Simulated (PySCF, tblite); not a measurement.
**C₆H₁₆BPSi: geometry, infrared bands and NMR shifts**

Wanted: the infrared bands and NMR shifts of C₆H₁₆BPSi (`C=CCP(C[SiH3])B(C)C`), by calculation.

Programs: tblite 0.8.0 and PySCF 2.14.0, with density-fitted response routines of our own. Each step states its level of theory. These are calculated values for one molecule in the gas phase, unless marked as measured. Atoms are numbered from 0 throughout.

### 1 The starting structure

25 atoms, charge 0, multiplicity 1; geometry from: force field or distance geometry start.

Bonds of the start (Å): C0–C1 1.34, C1–C2 1.46, C2–P3 1.86, P3–C4 1.88, C4–Si5 1.85, P3–B6 1.93, B6–C7 1.59, B6–C8 1.59, C0–H9 1.09, C0–H10 1.05, C1–H11 1.10, C2–H12 1.10, C2–H13 1.12, C4–H14 1.11, C4–H15 1.11, Si5–H16 1.49, Si5–H17 1.48, Si5–H18 1.47, C7–H19 1.12, C7–H20 1.10, C7–H21 1.11, C8–H22 1.10, C8–H23 1.13, C8–H24 1.12.

### 2 Relaxing the molecule with GFN2-xTB

What the job is given:

```
{"job": {"kind": "relax", "xc": "GFN2-xTB", "basis": "xTB"}, "charge": 0, "multiplicity": 1}
C      3.605400    -0.384000     0.724500
C      2.455100    -1.000700     0.426400
C      1.434300    -0.290400    -0.335900
P     -0.186000    -0.110400     0.559700
C     -1.450700    -1.350600    -0.062200
Si    -0.957200    -3.095600     0.298000
B     -0.902200     1.625900     0.114600
C     -2.099400     1.785200    -0.921000
C     -0.453300     2.920300     0.916100
H      3.681700     0.641500     0.364300
H      4.343600    -0.887600     1.279200
H      2.349200    -2.033300     0.795300
H      1.198600    -0.787800    -1.288200
H      1.800400     0.749000    -0.505800
H     -1.628300    -1.153300    -1.142800
H     -2.386100    -1.134500     0.501300
H     -0.698000    -3.151500     1.764400
H      0.220700    -3.547100    -0.467200
H     -2.079600    -3.969400    -0.053200
H     -2.915300     1.074400    -0.634800
H     -2.449800     2.825300    -0.854600
H     -1.766600     1.593400    -1.966200
H      0.625200     2.894400     1.150300
H     -0.717700     3.796700     0.254500
H     -1.035300     3.014200     1.871200
```

The run is started by

```
$ OMP_NUM_THREADS=1 python probes_run.py task.json out
```

One launch serves the whole session: the jobs run in the order shown.

The log of the run:

```text
step      E/eV     max force
  0    -718.18442    1.883
  1    -718.39977    1.550
  2    -718.51660    1.125
  3    -718.59698    0.630
  4    -718.63768    0.322
  5    -718.66151    0.355
  6    -718.68531    0.343
  7    -718.70484    0.354
  8    -718.72128    0.315
  9    -718.73683    0.356
 10    -718.75298    0.301
 11    -718.76709    0.293
 12    -718.77774    0.236
 13    -718.78581    0.158
 14    -718.79302    0.181
 15    -718.79966    0.207
 16    -718.80545    0.165
 17    -718.81007    0.164
 18    -718.81362    0.122
 19    -718.81658    0.114
 20    -718.81909    0.107
 21    -718.82128    0.099
 22    -718.82341    0.108
 23    -718.82551    0.109
 24    -718.82746    0.090
 25    -718.82924    0.077
 26    -718.83088    0.082
 27    -718.83247    0.084
 28    -718.83414    0.093
 29    -718.83595    0.107
 30    -718.83784    0.112
 31    -718.83964    0.090
 32    -718.84125    0.086
 33    -718.84281    0.084
 34    -718.84447    0.123
 35    -718.84619    0.118
 36    -718.84774    0.093
 37    -718.84893    0.078
 38    -718.84986    0.060
 39    -718.85076    0.073
 40    -718.85178    0.074
 41    -718.85293    0.083
 42    -718.85415    0.087
 43    -718.85531    0.084
 44    -718.85637    0.072
 45    -718.85746    0.080
 46    -718.85866    0.092
 47    -718.85987    0.100
 48    -718.86091    0.078
 49    -718.86170    0.072
 50    -718.86232    0.061
 51    -718.86289    0.069
 52    -718.86345    0.058
 53    -718.86403    0.056
 54    -718.86473    0.068
 55    -718.86560    0.077
 56    -718.86664    0.088
 57    -718.86775    0.067
 58    -718.86888    0.074
 59    -718.87006    0.078
 60    -718.87126    0.107
 61    -718.87236    0.093
 62    -718.87316    0.049
 63    -718.87367    0.035
 64    -718.87404    0.044
 65    -718.87441    0.076
 66    -718.87492    0.065
 67    -718.87622    0.053
 68    -718.87754    0.092
 69    -718.87930    0.109
 70    -718.88088    0.085
 71    -718.88226    0.078
 72    -718.88353    0.081
 73    -718.88500    0.112
 74    -718.88667    0.112
 75    -718.88844    0.097
 76    -718.89027    0.085
 77    -718.89212    0.104
 78    -718.89190    0.207
 79    -718.89521    0.091
 80    -718.89646    0.071
 81    -718.89917    0.106
 82    -718.90067    0.133
 83    -718.90360    0.158
 84    -718.90628    0.120
 85    -718.90843    0.078
 86    -718.90964    0.066
 87    -718.91089    0.090
 88    -718.91200    0.079
 89    -718.91292    0.078
 90    -718.91372    0.064
 91    -718.91445    0.070
 92    -718.91579    0.072
 93    -718.91767    0.086
 94    -718.91954    0.096
 95    -718.92086    0.091
 96    -718.92058    0.181
 97    -718.92216    0.052
 98    -718.92259    0.043
 99    -718.92350    0.059
100    -718.92393    0.039
101    -718.92442    0.048
102    -718.92494    0.051
103    -718.92582    0.051
104    -718.92694    0.057
105    -718.92782    0.051
106    -718.92831    0.116
107    -718.92904    0.059
108    -718.92963    0.060
109    -718.93019    0.069
110    -718.93084    0.061
111    -718.93141    0.040
112    -718.93171    0.032
113    -718.93201    0.028
114    -718.93247    0.041
115    -718.93309    0.051
116    -718.93364    0.048
117    -718.93403    0.040
118    -718.93431    0.035
119    -718.93460    0.041
120    -718.93502    0.048
121    -718.93544    0.040
122    -718.93573    0.032
123    -718.93597    0.033
124    -718.93617    0.030
125    -718.93640    0.038
126    -718.93662    0.032
127    -718.93679    0.028
128    -718.93691    0.023
129    -718.93704    0.021
130    -718.93717    0.028
131    -718.93730    0.022
132    -718.93742    0.021
133    -718.93755    0.024
134    -718.93772    0.028
135    -718.93793    0.030
136    -718.93816    0.031
137    -718.93838    0.033
138    -718.93860    0.029
139    -718.93882    0.032
140    -718.93902    0.026
141    -718.93920    0.023
142    -718.93936    0.034
143    -718.93954    0.040
144    -718.93976    0.037
145    -718.93998    0.034
146    -718.94018    0.033
147    -718.94032    0.021
148    -718.94043    0.023
149    -718.94054    0.028
150    -718.94071    0.031
151    -718.94092    0.032
152    -718.94113    0.027
153    -718.94131    0.030
154    -718.94144    0.030
155    -718.94156    0.028
156    -718.94168    0.026
157    -718.94177    0.023
158    -718.94183    0.015
159    -718.94188    0.018
160    -718.94191    0.017
161    -718.94195    0.010
162    -718.94198    0.011
163    -718.94200    0.011
164    -718.94202    0.011
165    -718.94204    0.009
166    -718.94205    0.009
```

Along the way: (not every step is listed)

| step | energy from step 0 (eV) | largest force (eV/Å) |
| --- | --- | --- |
| 0 | 0.0000 | 1.8830 |
| 1 | -0.2153 | 1.5501 |
| 2 | -0.3322 | 1.1246 |
| 3 | -0.4126 | 0.6303 |
| 4 | -0.4533 | 0.3218 |
| 5 | -0.4771 | 0.3553 |
| 6 | -0.5009 | 0.3426 |
| 7 | -0.5204 | 0.3541 |
| 8 | -0.5369 | 0.3146 |
| 23 | -0.6411 | 0.1094 |
| 38 | -0.6654 | 0.0596 |
| 53 | -0.6796 | 0.0562 |
| 68 | -0.6931 | 0.0915 |
| 83 | -0.7192 | 0.1577 |
| 98 | -0.7382 | 0.0428 |
| 113 | -0.7476 | 0.0285 |
| 128 | -0.7525 | 0.0232 |
| 143 | -0.7551 | 0.0398 |
| 158 | -0.7574 | 0.0154 |
| 161 | -0.7575 | 0.0102 |
| 162 | -0.7576 | 0.0114 |
| 163 | -0.7576 | 0.0108 |
| 164 | -0.7576 | 0.0112 |
| 165 | -0.7576 | 0.0094 |
| 166 | -0.7576 | 0.0091 |

Close pairs (by a distance rule), those that changed most:

| bond | before (Å) | after (Å) | change (Å) |
| --- | --- | --- | --- |
| C4–Si5 | 1.849 | 1.903 | +0.055 |
| P3–B6 | 1.930 | 1.889 | -0.042 |
| C8–H23 | 1.129 | 1.092 | -0.038 |
| C8–H24 | 1.122 | 1.089 | -0.034 |
| C1–C2 | 1.459 | 1.488 | +0.030 |
| C7–H19 | 1.119 | 1.090 | -0.029 |
| Si5–H16 | 1.490 | 1.461 | -0.029 |
| C0–H10 | 1.052 | 1.077 | +0.025 |

The end geometry stands in the next job.

### 3 Harmonic vibrations with GFN2-xTB

What the job is given:

```
{"job": {"kind": "ir", "xc": "GFN2-xTB", "basis": "xTB"}, "charge": 0, "multiplicity": 1}
C      3.382329    -0.533192     1.237166
C      2.314250    -0.975476     0.597906
C      1.361675    -0.103266    -0.141459
P     -0.307077    -0.030420     0.729981
C     -1.286891    -1.283122    -0.245130
Si    -0.695747    -3.083622    -0.066477
B     -1.017685     1.617924     0.142656
C     -2.560378     1.724957    -0.177859
C     -0.109079     2.909241     0.142474
H      3.646067     0.512323     1.245108
H      4.038445    -1.193330     1.778466
H      2.069946    -2.029656     0.612670
H      1.191306    -0.482837    -1.152931
H      1.756653     0.911824    -0.199393
H     -1.311341    -0.985937    -1.296249
H     -2.306940    -1.209977     0.136537
H     -0.391135    -3.374050     1.332952
H      0.481618    -3.319001    -0.908820
H     -1.773814    -3.956092    -0.545007
H     -3.157481     1.233875     0.591006
H     -2.921645     2.746796    -0.274087
H     -2.797962     1.209558    -1.109967
H      0.738638     2.836068     0.822542
H      0.304141     3.066307    -0.855698
H     -0.658829     3.815248     0.391441
```

The log of the run:

```text
mode    cm-1     km/mol
  1      35.4      0.11
  2      45.7      0.19
  3      62.4      0.42
  4      68.4      0.75
  5      78.7      0.74
  6      94.0      1.01
  7     103.5      0.88
  8     143.0      2.38
  9     163.3      0.34
 10     172.4      2.59
 11     221.0      2.92
 12     245.1      0.13
 13     269.0      0.89
 14     294.0      0.30
 15     358.1      2.17
 16     408.5      5.31
 17     501.8     28.02
 18     510.9     25.85
 19     539.7     16.78
 20     597.5      1.18
 21     676.2     48.58
 22     707.1     12.29
 23     715.6     30.58
 24     736.5     14.32
 25     776.9    187.58
 26     783.4    281.73
 27     793.4    159.09
 28     802.4     20.34
 29     812.9    224.11
 30     833.2     37.69
 31     868.0     32.93
 32     874.5     85.00
 33     889.5      8.71
 34     952.1      2.15
 35    1014.0      7.65
 36    1042.0     25.99
 37    1063.3     76.47
 38    1078.1    135.82
 39    1121.6     91.32
 40    1143.2     11.89
 41    1166.4      6.36
 42    1205.8      4.43
 43    1292.3      0.36
 44    1383.5     34.06
 45    1391.4      8.71
 46    1404.4      2.46
 47    1428.4      2.48
 48    1431.5      4.22
 49    1484.3      1.10
 50    1490.8      2.16
 51    1492.3      1.00
 52    1501.4      2.04
 53    1707.7     23.41
 54    2229.6    430.83
 55    2237.7    213.70
 56    2281.6    248.38
 57    2926.3      9.28
 58    2931.0     29.32
 59    2963.6     19.62
 60    2980.5      9.43
 61    2981.1      0.30
 62    2983.5     51.06
 63    3003.4     23.66
 64    3010.7     36.16
 65    3020.9     12.86
 66    3026.0     67.50
 67    3056.6     31.48
 68    3093.8     28.11
 69    3122.2     50.08
```

The strongest bands and the atoms that carry them (share of the mass-weighted mode):

| cm⁻¹ | km/mol | atoms |
| --- | --- | --- |
| 777 | 187.6 | H16 53 %, H18 29 % |
| 783 | 281.7 | H17 33 %, H16 29 %, H18 21 % |
| 793 | 159.1 | C4 45 %, Si5 19 % |
| 813 | 224.1 | H17 50 %, H18 41 % |
| 1078 | 135.8 | B6 42 %, H20 11 % |
| 2230 | 430.8 | H17 50 %, H18 46 % |
| 2238 | 213.7 | H18 51 %, H17 47 % |
| 2282 | 248.4 | H16 97 % |

### 4 Shielding tensors: PBE0/pcSseg-1

Settings changed since step 3:

```diff
@@ -1,2 +1,2 @@
-{"job": {"kind": "ir", "xc": "GFN2-xTB", "basis": "xTB"}, "charge": 0, "multiplicity": 1}
+{"job": {"kind": "nmr", "xc": "PBE0", "basis": "pcSseg-1"}, "charge": 0, "multiplicity": 1}
 C      3.382329    -0.533192     1.237166
```

With the program's defaults for keys left out, this is: GIAO PBE0/pcSseg-1 NMR shielding, non-relativistic, gas phase.

The log of the run:

```text
coarse grid: 20776 points
cycle   1  E = -893.1667441374  dE =  5.868e-01  |g| = 5.525e-01  |ddm| = 4.373e+00
cycle   2  E = -893.1569659952  dE =  9.778e-03  |g| = 5.871e-01  |ddm| = 1.013e+00
cycle   3  E = -893.2482037613  dE = -9.124e-02  |g| = 4.405e-02  |ddm| = 5.437e-01
cycle   4  E = -893.2485507479  dE = -3.470e-04  |g| = 3.033e-02  |ddm| = 1.004e-01
cycle   5  E = -893.2488039570  dE = -2.532e-04  |g| = 6.119e-03  |ddm| = 3.935e-02
cycle   6  E = -893.2488114548  dE = -7.498e-06  |g| = 3.130e-03  |ddm| = 8.471e-03
final grid: 188264 points
cycle   7  E = -893.3014374357  dE = -5.138e-05  |g| = 1.236e-02  |ddm| = 4.172e-02
cycle   8  E = -893.3014051518  dE =  3.228e-05  |g| = 1.669e-02  |ddm| = 2.468e-02
cycle   9  E = -893.3014761762  dE = -7.102e-05  |g| = 2.330e-03  |ddm| = 1.495e-02
cycle  10  E = -893.3014775804  dE = -1.404e-06  |g| = 2.635e-04  |ddm| = 2.112e-03
cycle  11  E = -893.3014775957  dE = -1.533e-08  |g| = 1.232e-04  |ddm| = 5.045e-04
cycle  12  E = -893.3014776000  dE = -4.305e-09  |g| = 2.379e-05  |ddm| = 1.998e-04
cycle  13  E = -893.3014776001  dE = -1.471e-10  |g| = 6.616e-06  |ddm| = 3.369e-05
converged SCF energy = -893.3014776001

GIAO shielding tensors (ppm)
atom      isotropic    diamagn.    paramagn.     s11        s22        s33       span
  0 C       67.334     252.819    -185.485    -41.256     86.967    156.291    197.547
  1 C       39.165     258.454    -219.289    -87.317     46.567    158.244    245.562
  2 C      150.175     256.050    -105.875    142.058    150.655    157.812     15.754
  3 P      363.954     972.351    -608.397    313.928    360.988    416.947    103.018
  4 C      183.173     260.226     -77.054    167.064    190.776    191.678     24.614
  5 Si     419.249     880.219    -460.970    387.855    407.339    462.553     74.697
  6 B        4.493     194.148    -189.655    -70.185    -36.416    120.081    190.266
  7 C      171.698     253.984     -82.286    152.168    178.244    184.681     32.513
  8 C      170.810     254.546     -83.736    152.760    173.477    186.193     33.433
  9 H       26.367      32.056      -5.689     23.117     25.148     30.836      7.719
 10 H       26.475      28.093      -1.617     23.635     25.027     30.764      7.130
 11 H       25.427      32.750      -7.322     22.314     23.505     30.463      8.150
 12 H       29.407      35.644      -6.237     26.348     28.693     33.181      6.833
 13 H       28.847      37.145      -8.297     23.511     29.949     33.082      9.571
 14 H       30.632      35.665      -5.034     25.321     29.894     36.680     11.359
 15 H       30.730      34.398      -3.668     24.206     29.907     38.076     13.870
 16 H       27.716      29.649      -1.933     24.546     26.126     32.477      7.931
 17 H       27.670      30.031      -2.361     24.164     26.720     32.127      7.963
 18 H       27.447      28.612      -1.165     23.419     25.203     33.719     10.300
 19 H       30.437      32.029      -1.592     25.580     30.742     34.989      9.410
 20 H       30.474      30.258       0.215     26.196     29.107     36.118      9.921
 21 H       30.753      32.496      -1.743     25.883     31.370     35.006      9.123
 22 H       30.208      33.896      -3.688     25.295     31.281     34.047      8.752
 23 H       30.857      32.258      -1.401     26.893     29.901     35.777      8.884
 24 H       30.423      30.338       0.085     26.059     28.944     36.267     10.208
```

Wall time 73 s (1 thread of Arm Neoverse V1, shared host); peak memory 1.2 GiB.

Shifts follow as δ = σ(reference) − σ, with reference shieldings (ppm) from runs at the same level and on the same kind of geometry: ¹H TMS 31.72, ¹³C TMS 186.9, ²⁹Si TMS 349.2, ³¹P H3PO4 318.4, ¹¹B BF3·OEt2 100.1. The references are single molecules in the gas phase. Atoms listed in one row are averaged.

| atoms | environment | σ (ppm) | δ (ppm) | δ scaled to CDCl3 |
| --- | --- | --- | --- | --- |
| C1 | alkene CH | 39.2 | 147.8 | 142.3 |
| C0 | terminal =CH2 carbon | 67.3 | 119.6 | 114.8 |
| C2 | allylic sp3 CH2 bonded to P | 150.2 | 36.8 | 34.0 |
| C7, C8 | methyl carbon bonded to B | 171.3 | 15.7 | 13.4 |
| C4 | sp3 CH2 bonded to P and Si | 183.2 | 3.8 | 1.7 |
| H11 | hydrogen on an alkene CH | 25.43 | 6.29 | 6.04 |
| H9 | hydrogen on a terminal =CH2 carbon | 26.37 | 5.35 | 5.15 |
| H10 | hydrogen on a terminal =CH2 carbon | 26.48 | 5.24 | 5.05 |
| H16, H17, H18 | hydrogen on a silicon bonded to C | 27.61 | 4.11 | – |
| H12, H13 | hydrogen on an allylic sp3 CH2 bonded to P | 29.13 | 2.59 | 2.55 |
| H19, H20, H21, H22, H23, H24 | hydrogen on a methyl carbon bonded to B | 30.53 | 1.19 | 1.23 |
| H14, H15 | hydrogen on an sp3 CH2 bonded to P and Si | 30.68 | 1.04 | 1.08 |
| P3 | phosphorus bonded to 2 C, B | 364.0 | -45.6 | – |
| Si5 | silicon bonded to C, 3 H | 419.2 | -70.1 | – |
| B6 | boron bonded to 2 C, P | 4.5 | 95.6 | – |

The scaled column applies a straight-line fit of computed shieldings to shifts measured in CDCl3 (root-mean-square error 0.16 ppm for H, 1.9 ppm for C).

Charges from the same density, by scheme (e):

| atoms | Mulliken | IAO | Hirshfeld | ESP fit |
| --- | --- | --- | --- | --- |
| C0 | -0.14 | -0.33 | -0.11 | -0.50 |
| C1 | -0.22 | -0.12 | -0.05 | -0.09 |
| C2 | -0.41 | -0.42 | -0.11 | -0.05 |
| P3 | 0.14 | 0.39 | 0.09 | -0.41 |
| C4 | -0.75 | -0.71 | -0.20 | -0.24 |
| Si5 | 0.49 | 0.60 | 0.31 | 0.38 |
| B6 | 0.32 | 0.11 | 0.14 | 0.79 |
| C7, C8 | -0.51 | -0.57 | -0.20 | -0.81 |

Mayer bond orders: C0–C1 2.00, C1–C2 1.03, C2–P3 0.94, P3–C4 0.96, C4–Si5 0.89, P3–B6 1.09, B6–C7 1.04, B6–C8 1.06.

Orbitals, density, ELF and potential are computed afterwards from the orbital file.

Frontier orbitals at PBE0/pcSseg-1, with the share of their density that lies nearest to each atom:

| orbital | energy (eV) | lies on |
| --- | --- | --- |
| HOMO | -6.44 | P3 61 %; B6 15 % |
| LUMO | -0.99 | B6 51 %; P3 12 % |

ELF in a plane through or near 12 of the atoms.

Ten even steps from ' ' (0.00) to '@' (1.00):
```
                                                        
                                                        
                              ..++%%##==                
                              **@@@@@@@@++              
                        ..    --@@@@@@@@==              
                      ##@@%%==----....::..              
              ....    ##@@@@##%%::####..--..            
        ....::****--  ..++==::%%%%....==--..            
      ++@@@@%%::..++....--%%@@++..                      
      ##@@@@@@**@@%%==%%##..  ==..  ::##%%++            
      ..####==--++::++##%%..==%%==::%%@@@@@@--          
            ..--##@@%%==::::**++**##::**##::            
        ::@@@@@@====##==  ..==--::==%%%%++::..          
        ..@@@@@@**%%@@@@++  ..    ==--##++@@@@==        
          ::++--::##@@@@++      ##@@@@##**@@@@--        
                    ::..      ::@@@@@@##......          
                                ..====..                
                                                        
                                                        
                                                        
```
The map spans 13.2 Å across and 13.1 Å up, centred on the molecule. Atoms in the plane (x, y in Å): C0 (2.6, -2.4), C1 (2.2, -1.2), C4 (0.2, 1.8), Si5 (1.9, 2.5), B6 (-1.9, -0.3), C7 (-3.0, 0.9), C8 (-2.3, -1.8), H9 (2.0, -3.3), H11 (2.9, -0.4), H20 (-4.0, 0.5), H22 (-1.7, -2.5), H24 (-3.3, -2.0).

log10 of the density (e/Å³) in the same plane.

Values, 10 rows by 14 columns:
```
-4.0 -4.0 -4.0 -4.0 -4.0 -4.0 -4.0 -4.0 -4.0 -4.0 -4.0 -4.0 -3.8 -3.9
-4.0 -4.0 -4.0 -4.0 -4.0 -4.0 -4.0 -3.1 -2.1 -2.0 -2.6 -3.7 -4.0 -4.0
-4.0 -4.0 -4.0 -3.7 -3.5 -2.9 -2.1 -1.8 -0.6 -0.2 -1.4 -2.8 -4.0 -4.0
-4.0 -3.9 -2.7 -1.7 -1.4 -1.6 -0.2  0.0 -0.2  1.2 -0.8 -2.2 -3.6 -4.0
-4.0 -2.7 -1.1  0.1  0.4 -0.8 -0.5  0.0 -0.9 -1.2 -1.6 -2.5 -3.8 -4.0
-4.0 -3.0 -1.6 -0.9 -0.3  1.1 -0.1  0.0 -0.5 -0.3  0.0 -1.8 -3.8 -4.0
-4.0 -3.8 -2.2 -0.3  0.3  0.0 -1.2 -0.9 -0.6  0.3 -0.2 -1.4 -2.9 -4.0
-4.0 -4.0 -2.9 -1.6 -1.1 -0.7 -1.5 -2.2 -0.9  0.2 -0.2 -1.1 -2.8 -4.0
-4.0 -4.0 -4.0 -4.0 -3.4 -3.3 -3.7 -3.6 -2.4 -1.9 -2.4 -3.1 -4.0 -4.0
-4.0 -4.0 -4.0 -4.0 -4.0 -4.0 -4.0 -4.0 -4.0 -4.0 -4.0 -4.0 -4.0 -4.0
```
The map spans 13.2 Å across and 13.1 Å up, centred on the molecule. Atoms in the plane (x, y in Å): C0 (2.6, -2.4), C1 (2.2, -1.2), C4 (0.2, 1.8), Si5 (1.9, 2.5), B6 (-1.9, -0.3), C7 (-3.0, 0.9), C8 (-2.3, -1.8), H9 (2.0, -3.3), H11 (2.9, -0.4), H20 (-4.0, 0.5), H22 (-1.7, -2.5), H24 (-3.3, -2.0).

On the surface of density 0.002 e/bohr³ the electrostatic potential runs from -1.15 V near P3 to 0.91 V near B6.

### 5 Results

| quantity | value |
| --- | --- |
| strongest single infrared mode (GFN2-xTB) | 2230 cm⁻¹, 431 km/mol |
| zero-point energy (GFN2-xTB) | 124.1 kcal/mol |
| ¹³C shifts against TMS (PBE0/pcSseg-1) | 147.8, 119.6, 36.8, 15.7, 3.8 ppm |
| ¹H shifts against TMS (PBE0/pcSseg-1) | 6.29, 5.35, 5.24, 4.11, 2.59, 1.19, 1.04 ppm |
| ³¹P shifts against H3PO4 (PBE0/pcSseg-1) | -45.6 ppm |
| ²⁹Si shifts against TMS (PBE0/pcSseg-1) | -70.1 ppm |
| ¹¹B shifts against BF3·OEt2 (PBE0/pcSseg-1) | 95.6 ppm |
| surface potential, least and greatest | -1.15 V and 0.91 V |

What this shows: Over 166 steps the energy fell by 0.758 eV; of the bonded pairs, C4–Si5 changed most, 1.849 to 1.903 Å. No mode is imaginary among the 69: a minimum at this level. The strongest single mode, at 2230 cm⁻¹, moves mainly H17 and H18. Unscaled tight-binding wavenumbers are off by several per cent, some by more. Its intensities can rank the bands wrongly. The most deshielded carbon is C1 (alkene CH), at 147.8 ppm: an sp2 carbon of a C=C bond. H11 (hydrogen on an alkene CH) lies farthest downfield among hydrogen, at 6.29 ppm; olefinic region. At PBE0/pcSseg-1: Shielding is most anisotropic at C1 (span 246 ppm, paramagnetic term -219 ppm). By nearest atom (PBE0/pcSseg-1), the HOMO sits on P3 61 %; B6 15 % and the LUMO on B6 51 %; P3 12 %.
